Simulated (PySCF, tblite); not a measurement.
# HSe−: NMR shieldings, spin-spin couplings, relativistic core levels

Wanted: NMR shieldings, spin-spin couplings, relativistic core levels for HSe− (`[SeH-]`).

Programs: tblite 0.8.0 and PySCF 2.14.0, with routines of our own; each step states its level. All values are computed. Atoms count from 0.

## (1) The system as given

2 atoms, charge -1, multiplicity 1; geometry from: force field or distance geometry start.

## (2) Geometry optimisation with GFN2-xTB

The job: settings as JSON, then the geometry in Å.

```
{"job": {"kind": "relax", "xc": "GFN2-xTB", "basis": "xTB"}, "charge": -1, "multiplicity": 1}
Se     0.771300    -0.003100    -0.002600
H     -0.768600     0.004300    -0.011500
```

Started as:

```
$ OMP_NUM_THREADS=1 python heavy_run.py task.json out
```

The driver reads the jobs from task.json and runs them one after another.

Output:

```text
step      E/eV     max force
  0    -106.95610    2.076
  1    -107.06671    1.616
  2    -107.00907    3.443
  3    -107.14823    0.756
  4    -107.16178    0.289
  5    -107.16372    0.049
  6    -107.16378    0.003
```

Along the way: (the energy doesn't fall at every step)

```
step  energy from step 0 (eV)  largest force (eV/Å)
   0                   0.0000                2.0761
   1                  -0.1106                1.6160
   2                  -0.0530                3.4431
   3                  -0.1921                0.7560
   4                  -0.2057                0.2890
   5                  -0.2076                0.0490
   6                  -0.2077                0.0030
```

The bond:

```
  bond  before (Å)  after (Å)  change (Å)
Se0–H1       1.540      1.375      -0.165
```

The final coordinates are the input of the step that follows.

## (3) Harmonic vibrations with GFN2-xTB

The job: settings as JSON, then the geometry in Å.

```
{"job": {"kind": "ir", "xc": "GFN2-xTB", "basis": "xTB"}, "charge": -1, "multiplicity": 1}
Se     0.688850    -0.002663    -0.003116
H     -0.686093     0.003931    -0.011033
```

Output:

```text
mode    cm-1     km/mol
  1    2468.5    455.86
```

The strongest bands and the atoms that carry them (share of the mass-weighted mode):

```
cm⁻¹  km/mol    atoms
2468   455.9  H1 99 %
```

## (4) Relaxing the molecule at PBE0-D3(BJ)/def2-SVP

The job: settings as JSON, then the geometry in Å.

```
{"job": {"xc": "PBE0", "basis": "def2-SVP", "d3": "d3bj", "grid": 1, "maxiter": 30, "shake": 0.01, "kind": "geom"}, "charge": -1, "multiplicity": 1}
Se     0.709260    -0.028220     0.001060
H     -0.691770    -0.000600    -0.013190
```

Output:

```text
step   0  E = -2401.59019978  max force = 0.038056
step   1  E = -2401.59280739  max force = 0.003780
step   2  E = -2401.59284212  max force = 0.000264
step   3  E = -2401.59284228  max force = 0.000006
optimisation converged
```

Run time: 1.9 s. Hardware: 1 thread of Intel Xeon Platinum 8375C at 2.90GHz, shared host; peak memory 0.26 GiB.

The steps of the relaxation:

```
step  energy from step 0 (eV)  largest force component (eV/Å)
   0                   0.0000                          1.9569
   1                  -0.0710                          0.1944
   2                  -0.0719                          0.0136
   3                  -0.0719                          0.0003
```

The bond:

```
  bond  before (Å)  after (Å)  change (Å)
Se0–H1       1.401      1.480      +0.078
```

The final coordinates are the input of the step that follows.

```
                         at the end point         value
  point group (found at 0.08 Å tolerance)         Cinfv
rotational constants (GHz, main isotopes)  231.9, 231.9
```

## (5) NMR shieldings: PBE0/pcJ-1 Se:dyall-v2z, spin–orbit

The job: settings as JSON, then the geometry in Å.

```
{"job": {"kind": "hnmr", "xc": "PBE0", "basis": {"default": "pcJ-1", "Se": "dyall-v2z"}, "rel": "so"}, "charge": -1, "multiplicity": 1}
Se     0.748157    -0.031229     0.004639
H     -0.730566     0.019400    -0.016700
```

Level: PBE0/pcJ-1 Se:dyall-v2z GIAO NMR shielding, X2C with spin-orbit coupling, screened-nuclear two-electron part, Gaussian nuclei, gas phase.

Output:

```text
spin-free SCF
coarse grid: 9808 points
cycle   1  E = -2430.2095937394  dE = -1.825e-01  |g| = 3.930e-01  |ddm| = 1.057e+00
cycle   2  E = -2430.2266628573  dE = -1.707e-02  |g| = 3.999e-01  |ddm| = 1.196e+00
cycle   3  E = -2430.2568719979  dE = -3.021e-02  |g| = 1.089e-01  |ddm| = 4.849e-01
cycle   4  E = -2430.2573549947  dE = -4.830e-04  |g| = 1.095e-02  |ddm| = 5.740e-02
cycle   5  E = -2430.2573844354  dE = -2.944e-05  |g| = 2.224e-03  |ddm| = 1.636e-02
cycle   6  E = -2430.2573858578  dE = -1.422e-06  |g| = 7.331e-04  |ddm| = 3.004e-03
final grid: 18448 points
cycle   7  E = -2430.2575163537  dE = -9.085e-08  |g| = 8.904e-04  |ddm| = 1.204e-03
cycle   8  E = -2430.2575163729  dE = -1.915e-08  |g| = 6.533e-04  |ddm| = 1.028e-03
cycle   9  E = -2430.2575164379  dE = -6.497e-08  |g| = 9.214e-05  |ddm| = 5.314e-04
cycle  10  E = -2430.2575164386  dE = -7.021e-10  |g| = 1.586e-05  |ddm| = 3.655e-05
converged SCF energy = -2430.2575164386
two-component SCF
cycle   1  E = -2430.2021734816  dE = -2.430e+03  |FDS-SDF| = 1.945e+01
cycle   2  E = -2430.3217589983  dE = -1.196e-01  |FDS-SDF| = 8.749e-02
cycle   3  E = -2430.3218635685  dE = -1.046e-04  |FDS-SDF| = 3.462e-03
cycle   4  E = -2430.3218704037  dE = -6.835e-06  |FDS-SDF| = 1.752e-03
cycle   5  E = -2430.3218712913  dE = -8.876e-07  |FDS-SDF| = 8.005e-04
cycle   6  E = -2430.3218717272  dE = -4.359e-07  |FDS-SDF| = 1.214e-04
cycle   7  E = -2430.3218717490  dE = -2.186e-08  |FDS-SDF| = 2.315e-05
converged, E = -2430.3218717490

Field gradients (au) and densities at the nuclei (bohr^-3)
atom        Vxx        Vyy        Vzz        centre      nuclear mean
  0 Se    -3.0363    -3.0363     6.0727      36602.255      36554.008
  1 H     -0.1036    -0.1036     0.2072          0.403          0.403
without picture change
  0 Se                           6.2626                     58349.903

Core orbital energies (eV)
atom   shell        mean    spread
  0 Se 1s       -12542.119   0.000
  0 Se 2s        -1618.409   0.000
  0 Se 3s         -212.974   0.000
  0 Se 2p1/2     -1449.157   0.000
  0 Se 2p3/2     -1407.534   0.058
  0 Se 3p1/2      -154.705   0.000
  0 Se 3p3/2      -148.736   0.209
  0 Se 3d3/2       -48.313   0.242
  0 Se 3d5/2       -47.408   0.326

Shielding tensors (ppm)
atom      isotropic    diamagn.    paramagn.     s11        s22        s33       span
  0 Se     2714.43     2877.53     -163.10    2451.64    2451.64    3240.01     788.38
  1 H        40.78       32.39        8.39      36.08      36.08      50.18      14.10
```

It took 7.2 s on 1 thread of Intel Xeon Platinum 8375C at 2.90GHz, shared host; peak memory 0.47 GiB.

From this job:

```
                       quantity       value
energy from spin-orbit coupling  -0.0644 Eh
```

## (6) Spin-spin couplings: PBE0/pcJ-1 Se:dyall-v2z, spin–orbit

The job: settings as JSON, then the geometry in Å.

```
{"job": {"kind": "hj", "xc": "PBE0", "basis": {"default": "pcJ-1", "Se": "dyall-v2z"}, "rel": "so", "atoms": [0]}, "charge": -1, "multiplicity": 1}
Se     0.748157    -0.031229     0.004639
H     -0.730566     0.019400    -0.016700
```

Method: PBE0/pcJ-1 Se:dyall-v2z indirect spin-spin coupling, X2C with spin-orbit coupling, screened-nuclear two-electron part, Gaussian nuclei, gas phase.

Output:

```text
spin-free SCF
coarse grid: 9808 points
cycle   1  E = -2430.2095937394  dE = -1.825e-01  |g| = 3.930e-01  |ddm| = 1.057e+00
cycle   2  E = -2430.2266628573  dE = -1.707e-02  |g| = 3.999e-01  |ddm| = 1.196e+00
cycle   3  E = -2430.2568719979  dE = -3.021e-02  |g| = 1.089e-01  |ddm| = 4.849e-01
cycle   4  E = -2430.2573549947  dE = -4.830e-04  |g| = 1.095e-02  |ddm| = 5.740e-02
cycle   5  E = -2430.2573844354  dE = -2.944e-05  |g| = 2.224e-03  |ddm| = 1.636e-02
cycle   6  E = -2430.2573858578  dE = -1.422e-06  |g| = 7.331e-04  |ddm| = 3.004e-03
final grid: 18448 points
cycle   7  E = -2430.2575163537  dE = -9.085e-08  |g| = 8.904e-04  |ddm| = 1.204e-03
cycle   8  E = -2430.2575163729  dE = -1.915e-08  |g| = 6.533e-04  |ddm| = 1.028e-03
cycle   9  E = -2430.2575164379  dE = -6.497e-08  |g| = 9.214e-05  |ddm| = 5.314e-04
cycle  10  E = -2430.2575164386  dE = -7.021e-10  |g| = 1.586e-05  |ddm| = 3.655e-05
converged SCF energy = -2430.2575164386
two-component SCF
cycle   1  E = -2430.2021734816  dE = -2.430e+03  |FDS-SDF| = 1.945e+01
cycle   2  E = -2430.3217589983  dE = -1.196e-01  |FDS-SDF| = 8.749e-02
cycle   3  E = -2430.3218635685  dE = -1.046e-04  |FDS-SDF| = 3.462e-03
cycle   4  E = -2430.3218704037  dE = -6.835e-06  |FDS-SDF| = 1.752e-03
cycle   5  E = -2430.3218712913  dE = -8.876e-07  |FDS-SDF| = 8.005e-04
cycle   6  E = -2430.3218717272  dE = -4.359e-07  |FDS-SDF| = 1.214e-04
cycle   7  E = -2430.3218717490  dE = -2.186e-08  |FDS-SDF| = 2.315e-05
converged, E = -2430.3218717490

Indirect spin-spin couplings
  i        j     bonds      J/Hz   K/1e19 T2/J   anisotropy/Hz
  0  77Se   1   1H    1      -90.90      -39.50       206.2
```

Run time: 5.8 s. Hardware: 1 thread of Intel Xeon Platinum 8375C at 2.90GHz, shared host; peak memory 0.47 GiB.

Key values:

```
                       quantity       value
energy from spin-orbit coupling  -0.0644 Eh
```

## (7) Relativistic core levels: PBE0/pcJ-1 Se:dyall-v2z, spin–orbit

The job: settings as JSON, then the geometry in Å.

```
{"job": {"kind": "hxps", "xc": "PBE0", "basis": {"default": "pcJ-1", "Se": "dyall-v2z"}, "rel": "so", "holes": [[0, "3d"]]}, "charge": -1, "multiplicity": 1}
Se     0.748157    -0.031229     0.004639
H     -0.730566     0.019400    -0.016700
```

With the program's defaults for keys left out, this is: PBE0/pcJ-1 Se:dyall-v2z core ionisation, delta-SCF with one localised hole, X2C with spin-orbit coupling, screened-nuclear two-electron part, Gaussian nuclei, gas phase.

Output:

```text
spin-free SCF
coarse grid: 9808 points
cycle   1  E = -2430.2095937394  dE = -1.825e-01  |g| = 3.930e-01  |ddm| = 1.057e+00
cycle   2  E = -2430.2266628573  dE = -1.707e-02  |g| = 3.999e-01  |ddm| = 1.196e+00
cycle   3  E = -2430.2568719979  dE = -3.021e-02  |g| = 1.089e-01  |ddm| = 4.849e-01
cycle   4  E = -2430.2573549947  dE = -4.830e-04  |g| = 1.095e-02  |ddm| = 5.740e-02
cycle   5  E = -2430.2573844354  dE = -2.944e-05  |g| = 2.224e-03  |ddm| = 1.636e-02
cycle   6  E = -2430.2573858578  dE = -1.422e-06  |g| = 7.331e-04  |ddm| = 3.004e-03
final grid: 18448 points
cycle   7  E = -2430.2575163537  dE = -9.085e-08  |g| = 8.904e-04  |ddm| = 1.204e-03
cycle   8  E = -2430.2575163729  dE = -1.915e-08  |g| = 6.533e-04  |ddm| = 1.028e-03
cycle   9  E = -2430.2575164379  dE = -6.497e-08  |g| = 9.214e-05  |ddm| = 5.314e-04
cycle  10  E = -2430.2575164386  dE = -7.021e-10  |g| = 1.586e-05  |ddm| = 3.655e-05
converged SCF energy = -2430.2575164386
two-component SCF
cycle   1  E = -2430.2021734816  dE = -2.430e+03  |FDS-SDF| = 1.945e+01
cycle   2  E = -2430.3217589983  dE = -1.196e-01  |FDS-SDF| = 8.749e-02
cycle   3  E = -2430.3218635685  dE = -1.046e-04  |FDS-SDF| = 3.462e-03
cycle   4  E = -2430.3218704037  dE = -6.835e-06  |FDS-SDF| = 1.752e-03
cycle   5  E = -2430.3218712913  dE = -8.876e-07  |FDS-SDF| = 8.005e-04
cycle   6  E = -2430.3218717272  dE = -4.359e-07  |FDS-SDF| = 1.214e-04
cycle   7  E = -2430.3218717490  dE = -2.186e-08  |FDS-SDF| = 2.315e-05
converged, E = -2430.3218717490

Field gradients (au) and densities at the nuclei (bohr^-3)
atom        Vxx        Vyy        Vzz        centre      nuclear mean
  0 Se    -3.0363    -3.0363     6.0727      36602.255      36554.008
  1 H     -0.1036    -0.1036     0.2072          0.403          0.403
without picture change
  0 Se                           6.2626                     58349.903

Core orbital energies (eV)
atom   shell        mean    spread
  0 Se 1s       -12542.119   0.000
  0 Se 2s        -1618.409   0.000
  0 Se 3s         -212.974   0.000
  0 Se 2p1/2     -1449.157   0.000
  0 Se 2p3/2     -1407.534   0.058
  0 Se 3p1/2      -154.705   0.000
  0 Se 3p3/2      -148.736   0.209
  0 Se 3d3/2       -48.313   0.242
  0 Se 3d5/2       -47.408   0.326

hole in 3d5/2 of atom 0
cycle   1  E = -2428.0412211393  dE = -2.428e+03  |FDS-SDF| = 2.066e+00
cycle   2  E = -2428.1319403773  dE = -9.072e-02  |FDS-SDF| = 2.186e+00
cycle   3  E = -2428.3729563674  dE = -2.410e-01  |FDS-SDF| = 1.325e-01
cycle   4  E = -2428.3752223531  dE = -2.266e-03  |FDS-SDF| = 1.637e-02
cycle   5  E = -2428.3752741609  dE = -5.181e-05  |FDS-SDF| = 2.918e-03
cycle   6  E = -2428.3752759576  dE = -1.797e-06  |FDS-SDF| = 8.941e-04
cycle   7  E = -2428.3752762407  dE = -2.831e-07  |FDS-SDF| = 2.388e-04
cycle   8  E = -2428.3752763007  dE = -6.000e-08  |FDS-SDF| = 8.267e-05
converged, E = -2428.3752763007

Core binding energies (eV)
atom   line    delta-SCF   -orbital   splitting
  0 Se 3d5/2      52.902      47.41     0.905
```

Wall time 4.1 s (1 thread of Intel Xeon Platinum 8375C at 2.90GHz, shared host); peak memory 0.43 GiB.

From this job:

```
                       quantity       value
energy from spin-orbit coupling  -0.0644 Eh
```

(Part 1 of 2 ends here.)
